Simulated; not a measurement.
# F4Ge: molecular dynamics

Aim: follow the molecule's vibrations and see whether its bonds hold. The start is relaxed first. Runs: 150 steps of 1 fs under a Nosé-Hoover thermostat at 700 K; 40 steps of 6 fs at constant energy, with velocities drawn for 1000 K. SMILES of the start: [F][Ge]([F])([F])[F].

Method: RKS PBE/def2-SVP.

1 further run of the same task is left out (it didn't finish).

## 1. The system as given

Bond lengths: Ge1–F2 1.680 Å, Ge1–F3 1.680 Å, Ge1–F4 1.679 Å, Ge1–F5 1.679 Å. Angles: F2–Ge1–F3 109.4°, F2–Ge1–F4 109.5°, F2–Ge1–F5 109.5°, F3–Ge1–F4 109.5°, F3–Ge1–F5 109.5°, F4–Ge1–F5 109.5°.

Structure file:

```xyz
5

Ge    0.0000    0.0000    0.0000
F     0.0000    0.0000    1.6800
F     1.5842    0.0000   -0.5594
F    -0.7913    1.3709   -0.5594
F    -0.7913   -1.3709   -0.5594
```

## 2. Preparing the start

Contents of input.yaml:

```yaml
crystal:
  periodic: [false, false, false]
  atoms:
    - { symbol: Ge, position_ang: [0.0, 0.0, 0.0] }
    - { symbol: F, position_ang: [0.0, 0.0, 1.68] }
    - { symbol: F, position_ang: [1.5842, 0.0, -0.5594] }
    - { symbol: F, position_ang: [-0.7913, 1.3709, -0.5594] }
    - { symbol: F, position_ang: [-0.7913, -1.3709, -0.5594] }
basis:
  gaussian: { orbitals: def2-SVP }
hamiltonian:
  xc: pbe
relax:
  f_tol: 0.02
  max_steps: 40
```

Started as:

```bash
dft run input.yaml --threads 1 --pin off --max-ram 2048MiB --backend cpu --events-out ev --progress --plain --runs-dir out
```

The program printed (excerpt; [...] marks lines left out):

```text
Warning: RAYON_NUM_THREADS=1 ignored (pool sized by the plan → 1); use --threads N
[...]
Functional definition: PBE
[...]
943 factors; their error is unknown
[...]
mean field -67354.83813377 eV, -2475.2446466671 hartree, gradient 4.9e-6 eV, S^2 0.000000; 0 other end points of the search recorded, 0 dependent functions left out
[...]
reference -67354.83816144 eV, -2475.2446476840 hartree; 34, 34 occupied and 54, 54 virtual orbitals, 943 factors
relax step   1: F+E_penalty+E_count = -67354.83813377 eV  Δ(F+E_penalty+E_count) = +0.000e0 eV  max|allowed force component| = 1.459e0 eV/Å  Δτ_max = 0.0000 Å  (24 SCF iters, accepted)
[...]
relax step   3: F+E_penalty+E_count = -67354.95385016 eV  Δ(F+E_penalty+E_count) = -2.336e-2 eV  max|allowed force component| = 4.321e-2 eV/Å  Δτ_max = 0.0175 Å  (24 SCF iters, accepted)
[...]
relax step   4: F+E_penalty+E_count = -67354.95397230 eV  Δ(F+E_penalty+E_count) = -1.221e-4 eV  max|allowed force component| = 1.470e-4 eV/Å  Δτ_max = 0.0014 Å  (19 SCF iters, accepted)
943 factors; their error is unknown
mean field -67354.95397230 eV, -2475.2489036545 hartree, gradient 6.3e-5 eV, S^2 0.000000; 1 other end points of the search recorded, 0 dependent functions left out
[...]
reference -67354.95399980 eV, -2475.2489046650 hartree; 34, 34 occupied and 54, 54 virtual orbitals, 943 factors
Total energy: -67354.95399980 eV, -2475.2489046650 hartree
Atom 0 at     0.000314     0.000000     0.000356 Å, force     0.000117     0.000000     0.000067 eV/Å
Atom 1 at     0.000126     0.000000     1.720495 Å, force    -0.000046     0.000000    -0.000137 eV/Å
Atom 2 at     1.622150    -0.000000    -0.572816 Å, force    -0.000147    -0.000000     0.000007 eV/Å
Atom 3 at    -0.810495     1.404489    -0.573118 Å, force     0.000038    -0.000099     0.000031 eV/Å
Atom 4 at    -0.810495    -1.404489    -0.573118 Å, force     0.000038     0.000099     0.000031 eV/Å
Dipole moment:    -0.000014    -0.000000    -0.000008 e Å
```

Wall time 9.2 s (1 thread of Arm Neoverse V2, shared host); peak memory 0.12 GiB.

Step by step:

```csv
step,energy from step 1 (eV),largest force component (eV/Å)
1,0.0000,1.4585
2,-0.0924,0.6286
3,-0.1157,0.0432
4,-0.1158,0.0001
```

Step 1 is the start.

After: Bond lengths: Ge1–F2 1.720 Å, Ge1–F3 1.720 Å, Ge1–F4 1.720 Å, Ge1–F5 1.720 Å. Angles: F2–Ge1–F3 109.5°, F2–Ge1–F4 109.5°, F2–Ge1–F5 109.5°, F3–Ge1–F4 109.5°, F3–Ge1–F5 109.5°, F4–Ge1–F5 109.5°.

## 3. Run 1

150 steps of 1 fs under a Nosé-Hoover thermostat at 700 K, from the relaxed start.

Contents of input.yaml:

```yaml
crystal:
  periodic: [false, false, false]
  atoms:
    - { symbol: Ge, position_ang: [0.000314, 0.0, 0.000356] }
    - { symbol: F, position_ang: [0.000126, 0.0, 1.720495] }
    - { symbol: F, position_ang: [1.62215, 0.0, -0.572816] }
    - { symbol: F, position_ang: [-0.810495, 1.404489, -0.573118] }
    - { symbol: F, position_ang: [-0.810495, -1.404489, -0.573118] }
basis:
  gaussian: { orbitals: def2-SVP }
hamiltonian:
  xc: pbe
md:
  timestep: 1.0
  n_steps: 150
  ensemble: nvt_nose_hoover
  temperature: 700.0
  initial_velocities: maxwell_boltzmann
  seed: 511871
  nose_hoover: { tau: 20.0, chain_length: 1 }
```

Started as:

```bash
dft run input.yaml --threads 1 --pin off --max-ram 2048MiB --backend cpu --events-out ev --progress --plain --runs-dir out
```

The program printed (excerpt; [...] marks lines left out):

```text
Warning: RAYON_NUM_THREADS=1 ignored (pool sized by the plan → 1); use --threads N
[...]
Functional definition: PBE
[...]
943 factors; their error is unknown
[...]
mean field -67354.95397230 eV, -2475.2489036545 hartree, gradient 2.8e-5 eV, S^2 0.000000; 0 other end points of the search recorded, 0 dependent functions left out
[...]
reference -67354.95399980 eV, -2475.2489046650 hartree; 34, 34 occupied and 54, 54 virtual orbitals, 943 factors
md step     0: t =     0.00 fs  T =   700.0 K  F+E_penalty+E_count = -67354.95397230 eV  E_kin = 0.271446 eV  conserved = -67354.68252630 eV  (24 SCF iters)
[...]
md step    19: t =    19.00 fs  T =   443.3 K  F+E_penalty+E_count = -67354.83026567 eV  E_kin = 0.171897 eV  conserved = -67354.68242118 eV  (25 SCF iters)
[...]
md step    38: t =    38.00 fs  T =   181.5 K  F+E_penalty+E_count = -67354.65311958 eV  E_kin = 0.070399 eV  conserved = -67354.68225346 eV  (25 SCF iters)
[...]
md step    57: t =    57.00 fs  T =   875.1 K  F+E_penalty+E_count = -67354.57198611 eV  E_kin = 0.339346 eV  conserved = -67354.68169616 eV  (26 SCF iters)
[...]
md step    74: t =    74.00 fs  T =  1669.6 K  F+E_penalty+E_count = -67354.34211845 eV  E_kin = 0.647455 eV  conserved = -67354.68136857 eV  (25 SCF iters)
md step    75: t =    75.00 fs  T =  1466.9 K  F+E_penalty+E_count = -67354.28997970 eV  E_kin = 0.568850 eV  conserved = -67354.68120820 eV  (25 SCF iters)
```

## 4. More of the same log: dynamics from the start

The log, continued (excerpt; [...] marks lines left out):

```text
md step    76: t =    76.00 fs  T =  1284.2 K  F+E_penalty+E_count = -67354.24525713 eV  E_kin = 0.497969 eV  conserved = -67354.68107890 eV  (25 SCF iters)
[...]
md step    94: t =    94.00 fs  T =   543.2 K  F+E_penalty+E_count = -67354.31342628 eV  E_kin = 0.210649 eV  conserved = -67354.68195438 eV  (25 SCF iters)
[...]
md step   112: t =   112.00 fs  T =  1004.2 K  F+E_penalty+E_count = -67354.74236374 eV  E_kin = 0.389417 eV  conserved = -67354.68239540 eV  (25 SCF iters)
[...]
md step   130: t =   130.00 fs  T =   506.0 K  F+E_penalty+E_count = -67354.89293731 eV  E_kin = 0.196205 eV  conserved = -67354.68239294 eV  (25 SCF iters)
[...]
md step   148: t =   148.00 fs  T =   145.7 K  F+E_penalty+E_count = -67354.85979824 eV  E_kin = 0.056515 eV  conserved = -67354.68235730 eV  (26 SCF iters)
[...]
md step   149: t =   149.00 fs  T =   143.6 K  F+E_penalty+E_count = -67354.85964170 eV  E_kin = 0.055681 eV  conserved = -67354.68236701 eV  (26 SCF iters)
[...]
md step   150: t =   150.00 fs  T =   144.3 K  F+E_penalty+E_count = -67354.86038332 eV  E_kin = 0.055966 eV  conserved = -67354.68238152 eV  (26 SCF iters)
Total energy: -67354.86041055 eV, -2475.2454653236 hartree
Atom 0 at     0.016315    -0.030790     0.014656 Å, force    -0.300817     0.726464     0.955268 eV/Å
Atom 1 at    -0.106241     0.120077     1.750186 Å, force     0.285140    -0.380657    -0.701377 eV/Å
Atom 2 at     1.588345     0.041297    -0.635499 Å, force     0.673279    -0.176771     0.069163 eV/Å
Atom 3 at    -0.770601     1.362072    -0.570026 Å, force    -0.395046     0.506806    -0.278706 eV/Å
Atom 4 at    -0.771388    -1.405740    -0.597885 Å, force    -0.262557    -0.675842    -0.044348 eV/Å
Dipole moment:     0.053225    -0.104997     0.036252 e Å
```

Run time: 4.8 min. Hardware: 1 thread of Arm Neoverse V2, shared host; peak memory 0.12 GiB.

## 5. What the atoms did

One step in 11; energies are changes from step 0:

```csv
time (fs),T (K),potential energy change (meV/atom),conserved energy change (meV/atom)
0.0,700,0.0,0.00
11.0,492,17.1,0.05
22.0,416,29.2,0.01
33.0,131,60.3,0.08
44.0,381,56.6,0.03
55.0,661,79.4,0.18
66.0,2485,53.5,0.07
77.0,1129,148.8,0.31
88.0,771,131.2,0.10
99.0,441,124.8,0.16
110.0,963,54.3,0.05
121.0,696,25.0,0.06
132.0,478,9.6,0.02
143.0,209,15.5,0.03
150.0,144,18.7,0.03
```

time (fs), T (K) and a bar:
```
      0.0        700 ########
      7.0        579 ######
     13.0        467 #####
     20.0        438 ####
     26.0        323 ###
     33.0        131 
     39.0        213 #
     46.0        424 ####
     52.0        502 #####
     59.0       1189 ##############
     65.0       2362 ##############################
     72.0       2087 ##########################
     78.0       1006 ############
     85.0        799 #########
     91.0        673 #######
     98.0        440 ####
    104.0        622 #######
    111.0        990 ############
    117.0        883 ##########
    124.0        596 ######
    130.0        506 #####
    137.0        368 ###
    143.0        209 #
    150.0        144
```

Maxima of the velocity power spectrum (cm⁻¹, relative height; resolution about 440 cm⁻¹): 280 (100).

## 6. Snapshots as a file

Extended XYZ, with forces in eV/Å:

```xyz
5
time_fs=19.0 T=443 dE=0.1237
Ge    0.017   -0.035    0.008   -0.276    0.423    0.523
F     0.064    0.026    1.753   -0.118   -0.218   -0.772
F     1.648    0.110   -0.518   -0.005   -0.363   -0.073
F    -0.823    1.312   -0.637   -0.067    0.454    0.066
F    -0.951   -1.315   -0.627    0.467   -0.297    0.255
5
time_fs=38.0 T=182 dE=0.3009
Ge    0.021   -0.053    0.025   -0.518    1.161   -1.992
F     0.120    0.019    1.706   -0.199   -0.212    1.180
F     1.672    0.172   -0.464   -0.385   -0.551   -0.093
F    -0.842    1.276   -0.695    0.366    0.052    0.475
F    -1.029   -1.263   -0.639    0.736   -0.449    0.431
5
time_fs=56.0 T=755 dE=0.3921
Ge    0.002   -0.021   -0.029    0.379   -0.421    3.360
F     0.170   -0.053    1.782   -0.641    0.018   -2.167
F     1.649    0.156   -0.392    0.767   -0.281   -0.689
F    -0.819    1.270   -0.715   -0.650    1.509   -0.408
F    -1.004   -1.291   -0.563    0.146   -0.825   -0.096
5
time_fs=75.0 T=1467 dE=0.6640
Ge   -0.036    0.051   -0.019   -0.089   -0.451   -3.040
F     0.147   -0.223    1.605   -0.333    0.412    2.781
F     1.695    0.036   -0.366   -1.139    0.220   -0.556
F    -0.837    1.488   -0.784    0.961   -1.873    1.150
F    -0.863   -1.498   -0.380    0.601    1.692   -0.334
5
time_fs=94.0 T=543 dE=0.6405
Ge   -0.060    0.085   -0.059    1.523   -2.100    2.538
F     0.069   -0.282    1.673   -0.393    1.428   -0.563
F     1.619   -0.031   -0.427    0.022    0.461   -0.622
F    -0.761    1.483   -0.723   -0.388    0.283   -0.095
F    -0.694   -1.493   -0.294   -0.765   -0.072   -1.259
5
time_fs=112.0 T=1004 dE=0.2116
Ge   -0.034    0.046   -0.021    0.193   -0.428    0.774
F    -0.016   -0.153    1.698   -0.116    0.732   -0.036
F     1.588   -0.012   -0.539    0.575    0.235   -0.307
F    -0.749    1.476   -0.680   -0.074   -0.407    0.260
F    -0.691   -1.488   -0.397   -0.578   -0.132   -0.690
5
time_fs=131.0 T=493 dE=0.0539
Ge   -0.005    0.002    0.018    0.210   -0.319   -1.111
F    -0.084    0.019    1.729    0.095    0.045    0.161
F     1.613    0.027   -0.632   -0.543   -0.067    0.468
F    -0.755    1.429   -0.624    0.001   -0.430    0.231
F    -0.751   -1.481   -0.537    0.238    0.771    0.252
5
time_fs=150.0 T=144 dE=0.0936
Ge    0.016   -0.031    0.015   -0.301    0.727    0.955
F    -0.106    0.120    1.750    0.285   -0.381   -0.701
F     1.588    0.041   -0.635    0.673   -0.177    0.069
F    -0.771    1.362   -0.570   -0.395    0.507   -0.279
F    -0.771   -1.406   -0.598   -0.263   -0.676   -0.044
```

On run 1: Against a set 700 K the second half averages 626 K, going from 1467 to 144 K over that half. The conserved energy strays from its start by at most 0.31 meV/atom, 0.6 % of the mean kinetic energy, which is good for a step of 1 fs. The bonding pattern survives the run.

## 7. Run 2

40 steps of 6 fs at constant energy, with velocities drawn for 1000 K, starting from the last frame of an earlier run, with new velocities.

Contents of input.yaml:

```yaml
crystal:
  periodic: [false, false, false]
  atoms:
    - { symbol: Ge, position_ang: [0.016315, -0.03079, 0.014656] }
    - { symbol: F, position_ang: [-0.106241, 0.120077, 1.750186] }
    - { symbol: F, position_ang: [1.588345, 0.041297, -0.635499] }
    - { symbol: F, position_ang: [-0.770601, 1.362072, -0.570026] }
    - { symbol: F, position_ang: [-0.771388, -1.40574, -0.597885] }
basis:
  gaussian: { orbitals: def2-SVP }
hamiltonian:
  xc: pbe
md:
  timestep: 6.0
  n_steps: 40
  ensemble: nve
  temperature: 1000.0
  initial_velocities: maxwell_boltzmann
  seed: 620222
```

Started as:

```bash
dft run input.yaml --threads 1 --pin off --max-ram 2048MiB --backend cpu --events-out ev --progress --plain --runs-dir out
```

The program printed (excerpt; [...] marks lines left out):

```text
Warning: RAYON_NUM_THREADS=1 ignored (pool sized by the plan → 1); use --threads N
[...]
Functional definition: PBE
[...]
943 factors; their error is unknown
[...]
mean field -67354.86037478 eV, -2475.2454640091 hartree, gradient 5.2e-5 eV, S^2 0.000000; 0 other end points of the search recorded, 0 dependent functions left out
[...]
reference -67354.86040187 eV, -2475.2454650046 hartree; 34, 34 occupied and 54, 54 virtual orbitals, 943 factors
md step     0: t =     0.00 fs  T =  1000.0 K  F+E_penalty+E_count = -67354.86037478 eV  E_kin = 0.387780 eV  conserved = -67354.47259479 eV  (24 SCF iters)
[...]
md step    10: t =    60.00 fs  T =   709.5 K  F+E_penalty+E_count = -67354.71688549 eV  E_kin = 0.275146 eV  conserved = -67354.44173973 eV  (25 SCF iters)
[...]
md step    20: t =   120.00 fs  T =   526.4 K  F+E_penalty+E_count = -67354.62618993 eV  E_kin = 0.204132 eV  conserved = -67354.42205761 eV  (26 SCF iters)
[...]
md step    30: t =   180.00 fs  T =   708.8 K  F+E_penalty+E_count = -67354.72112425 eV  E_kin = 0.274872 eV  conserved = -67354.44625258 eV  (27 SCF iters)
[...]
md step    39: t =   234.00 fs  T =   655.3 K  F+E_penalty+E_count = -67354.70893080 eV  E_kin = 0.254125 eV  conserved = -67354.45480625 eV  (26 SCF iters)
[...]
md step    40: t =   240.00 fs  T =   902.5 K  F+E_penalty+E_count = -67354.81511828 eV  E_kin = 0.349958 eV  conserved = -67354.46516046 eV  (25 SCF iters)
Total energy: -67354.81514531 eV, -2475.2438018566 hartree
Atom 0 at    -0.038446    -0.005039    -0.045971 Å, force     2.168702    -0.348693     1.674188 eV/Å
Atom 1 at     0.045053     0.014800     1.686790 Å, force    -0.312963    -0.033126    -0.247979 eV/Å
Atom 2 at     1.654322     0.032785    -0.463061 Å, force    -0.662529    -0.108895    -0.295868 eV/Å
Atom 3 at    -0.762923     1.427974    -0.539555 Å, force    -0.773815     0.952338    -0.656721 eV/Å
Atom 4 at    -0.786988    -1.456300    -0.505623 Å, force    -0.419395    -0.461623    -0.473620 eV/Å
Dipole moment:    -0.145445    -0.013634    -0.164470 e Å
```

It took 84 s on 1 thread of Arm Neoverse V2, shared host; peak memory 0.12 GiB.

## 8. What the atoms did

The trajectory, every 2 steps (energies from step 0):

```csv
time (fs),T (K),potential energy change (meV/atom),total energy change (meV/atom)
0.0,1000,0.0,0.00
12.0,198,72.9,10.71
24.0,722,23.7,2.11
36.0,269,69.3,12.67
48.0,946,7.3,3.13
60.0,710,28.7,6.17
72.0,602,36.4,5.54
84.0,599,34.4,3.30
96.0,225,71.8,11.76
108.0,879,12.3,2.91
120.0,526,46.8,10.11
132.0,1015,-0.6,0.55
144.0,412,53.4,7.79
156.0,447,49.2,6.29
168.0,486,46.7,6.81
180.0,709,27.9,5.27
192.0,997,1.4,1.11
204.0,383,58.2,10.27
216.0,681,28.4,3.60
228.0,193,74.7,12.12
240.0,902,9.1,1.49
```

time (fs), T (K) and a bar:
```
      0.0       1000 ##############################
     12.0        198 
     18.0        375 #######
     30.0        439 #########
     42.0        906 ###########################
     54.0        521 ############
     60.0        710 ###################
     72.0        602 ###############
     84.0        599 ###############
     96.0        225 #
    102.0        536 #############
    114.0        672 ##################
    126.0        924 ###########################
    138.0        411 ########
    144.0        412 ########
    156.0        447 #########
    168.0        486 ###########
    180.0        709 ###################
    186.0        510 ############
    198.0        927 ###########################
    210.0        391 #######
    222.0        511 ############
    228.0        193 
    240.0        902 ##########################
```

## 9. Positions and forces

Positions (Å) and forces (eV/Å):

```xyz
5
time_fs=30.0 T=439 dE=0.2446
Ge    0.021   -0.011    0.037    2.184    0.670    1.681
F    -0.138    0.068    1.821    0.470   -0.178   -1.865
F     1.627    0.009   -0.715   -1.010   -0.047    1.049
F    -0.799    1.286   -0.634   -0.736    1.586   -0.400
F    -0.769   -1.323   -0.609   -0.909   -2.030   -0.465
5
time_fs=60.0 T=710 dE=0.1435
Ge    0.013    0.035    0.013   -1.906   -1.263   -2.758
F    -0.015   -0.029    1.684   -0.049    0.214    1.616
F     1.637   -0.036   -0.530    0.141    0.202   -0.101
F    -0.866    1.426   -0.657    0.851   -1.153    0.653
F    -0.802   -1.494   -0.543    0.963    2.000    0.591
5
time_fs=90.0 T=633 dE=0.1524
Ge   -0.023    0.015   -0.051   -1.635   -0.355    0.165
F     0.075   -0.025    1.635   -0.422    0.196    1.392
F     1.610   -0.002   -0.387    1.884    0.068   -1.151
F    -0.815    1.460   -0.588    0.120   -0.525   -0.082
F    -0.781   -1.493   -0.463    0.053    0.616   -0.325
5
time_fs=120.0 T=526 dE=0.2342
Ge   -0.028   -0.029   -0.032    3.421    1.708    3.104
F    -0.005    0.064    1.793   -0.114   -0.273   -2.438
F     1.696    0.063   -0.538   -1.889   -0.310    0.417
F    -0.775    1.387   -0.587   -0.505    0.594   -0.391
F    -0.807   -1.402   -0.543   -0.913   -1.720   -0.692
5
time_fs=150.0 T=756 dE=0.1025
Ge    0.041   -0.018    0.060   -0.577   -0.288   -1.755
F    -0.132    0.081    1.765    0.360   -0.195    0.063
F     1.603    0.032   -0.710   -0.313   -0.169    0.803
F    -0.796    1.315   -0.630   -0.035    0.393    0.183
F    -0.828   -1.361   -0.652    0.564    0.259    0.706
5
time_fs=180.0 T=709 dE=0.1393
Ge    0.041    0.020    0.041   -3.182   -0.824   -2.553
F    -0.113    0.021    1.701    0.159    0.066    1.805
F     1.559   -0.052   -0.647    1.854    0.141   -0.368
F    -0.835    1.393   -0.610    0.559   -0.569    0.431
F    -0.765   -1.437   -0.598    0.610    1.187    0.684
5
time_fs=210.0 T=391 dE=0.2749
Ge   -0.045    0.020   -0.068    2.612    0.670    3.316
F     0.010   -0.029    1.761   -0.260    0.270   -2.367
F     1.682   -0.067   -0.495   -1.565    0.319   -0.005
F    -0.811    1.493   -0.536    0.039   -0.401   -0.214
F    -0.707   -1.473   -0.468   -0.827   -0.858   -0.729
5
time_fs=240.0 T=902 dE=0.0453
Ge   -0.038   -0.005   -0.046    2.169   -0.349    1.674
F     0.045    0.015    1.687   -0.313   -0.033   -0.248
F     1.654    0.033   -0.463   -0.662   -0.109   -0.296
F    -0.763    1.428   -0.540   -0.774    0.952   -0.657
F    -0.787   -1.456   -0.506   -0.419   -0.462   -0.474
```

Reading of run 2. The temperature starts at 1000 K and averages 614 K in the second half, where it ranges from 117 to 1015 K. The total energy strays from its start by at most 12.67 meV/atom, 27 % of the mean kinetic energy, which is poor: the step of 6 fs is too long for the fastest motion. The bonding pattern survives the run.

## 10. Summary of results

| quantity | value |
| --- | --- |
| relaxation of the start | 3 moves, 0.116 eV lower |
| run 1: length | 150 steps of 1 fs |
| run 1: temperature, first and last step | 700 and 144 K |
| run 1: temperature, second half | mean 626 K, from 144 to 1467 K |
| run 1: potential energy, second half | +69 meV/atom from this run's first step |
| run 1: largest change of the conserved energy | 0.31 meV/atom |
| run 1: bonds formed or broken | 0 |
| run 2: length | 40 steps of 6 fs |
| run 2: temperature, first and last step | 1000 and 902 K |
| run 2: temperature, second half | mean 614 K, from 117 to 1015 K |
| run 2: potential energy, second half | +36 meV/atom from this run's first step |
| run 2: largest change of the total energy | 12.67 meV/atom |
| run 2: bonds formed or broken | 0 |

In words: Mean temperatures of the second halves: 626 K, 614 K. No bond formed or broke in any run. 240 fs on 5 atoms is far too short and small for converged averages.
